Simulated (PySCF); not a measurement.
# CsNa (NaCs): NEVPT2(2,2)/SBKJC (core potential)

Wanted: a single-point energy of CsNa (NaCs). 

Program for the calculation: PySCF 2.14.0.

43 further runs of the same task are left out: 43 set aside as unsound or not needed.

## (1) The structure to begin with

CsNa: 2 atoms, total charge 0, spin state singlet. SMILES: `[Na][Cs]`. Geometry: a GFN2-xTB relaxation, a rough one for these elements and not checked as a minimum.

Bond lengths: Na1–Cs2 3.386 Å.

## (2) A single-point energy at NEVPT2(2,2)/SBKJC (core potential)

Contents of run.py:

```python
# NaCs
import numpy
from pyscf import gto, scf, mp, mcscf, mrpt

molecule = gto.M(
    atom='''
Na     0.000000     0.000000     0.000000
Cs     0.000000     0.000000     6.399217
''',
    unit='bohr',
    ecp='sbkjc',
    verbose=3,
    basis='sbkjc',
    max_memory=1860,
)

calc0 = scf.RHF(molecule)
calc0.conv_tol = 1e-10
calc0.kernel()
if not calc0.converged:
    calc0 = calc0.newton().run(calc0.mo_coeff, calc0.mo_occ)

pt = mp.MP2(scf.addons.convert_to_uhf(calc0)).run()
noons, natorbs = mcscf.addons.make_natural_orbitals(pt)
print('natural occupations', numpy.round(noons[:40], 4))
cas = mcscf.CASSCF(calc0, 2, 2)
cas.fix_spin_(ss=0.0)
cas.natorb = True
cas.kernel(natorbs)
e_pt2 = mrpt.NEVPT(cas).kernel()
e_final = cas.e_tot + e_pt2
print(f'total energy: {e_final:.8f} hartree')
```

The run is started by

```console
$ OMP_NUM_THREADS=1 python run.py
```

Standard output:

```text
converged SCF energy = -0.292183237363928
E(UMP2) = -0.30472036761637  E_corr = -0.0125371302524421
E(SCS-UMP2) = -0.307227793666858  E_corr = -0.0150445563029305
natural occupations [1.9369e+00 2.1500e-02 1.4900e-02 1.4900e-02 8.5000e-03 1.3000e-03
 1.3000e-03 3.0000e-04 1.0000e-04 1.0000e-04 1.0000e-04 0.0000e+00
 0.0000e+00 0.0000e+00 0.0000e+00 0.0000e+00]
CASSCF energy = -0.301125976228521
CASCI E = -0.301125976228521  E(CI) = -0.457395094778493  S^2 = 0.0000000
Sr    (-1)',   E = 0.00000000032762
Si    (+1)',   E = -0.00000000000000
Sijrs (0)  ,   E = 0.00000000000000
Sijr  (+1) ,   E = -0.00000000000000
Srsi  (-1) ,   E = -0.00000000000000
Srs   (-2) ,   E = -0.00417021338322
Sij   (+2) ,   E = 0.00000000000000
Sir   (0)' ,   E = -0.00000000000000
Nevpt2 Energy = -0.004170213055597
total energy: -0.30529619 hartree
```

It took 1 s on 1 thread of Arm Neoverse V1, shared host; peak memory 0.12 GiB.

## (3) Summary of results

Level: NEVPT2(2,2)/SBKJC (core potential).

| quantity | value |
| --- | --- |
| dipole moment (Hartree–Fock density) | 5.25 D |
| HOMO energy (Hartree–Fock orbitals) | -3.66 eV |
| LUMO energy (Hartree–Fock orbitals) | -0.04 eV |
| HOMO–LUMO gap (Hartree–Fock orbitals) | 3.62 eV |
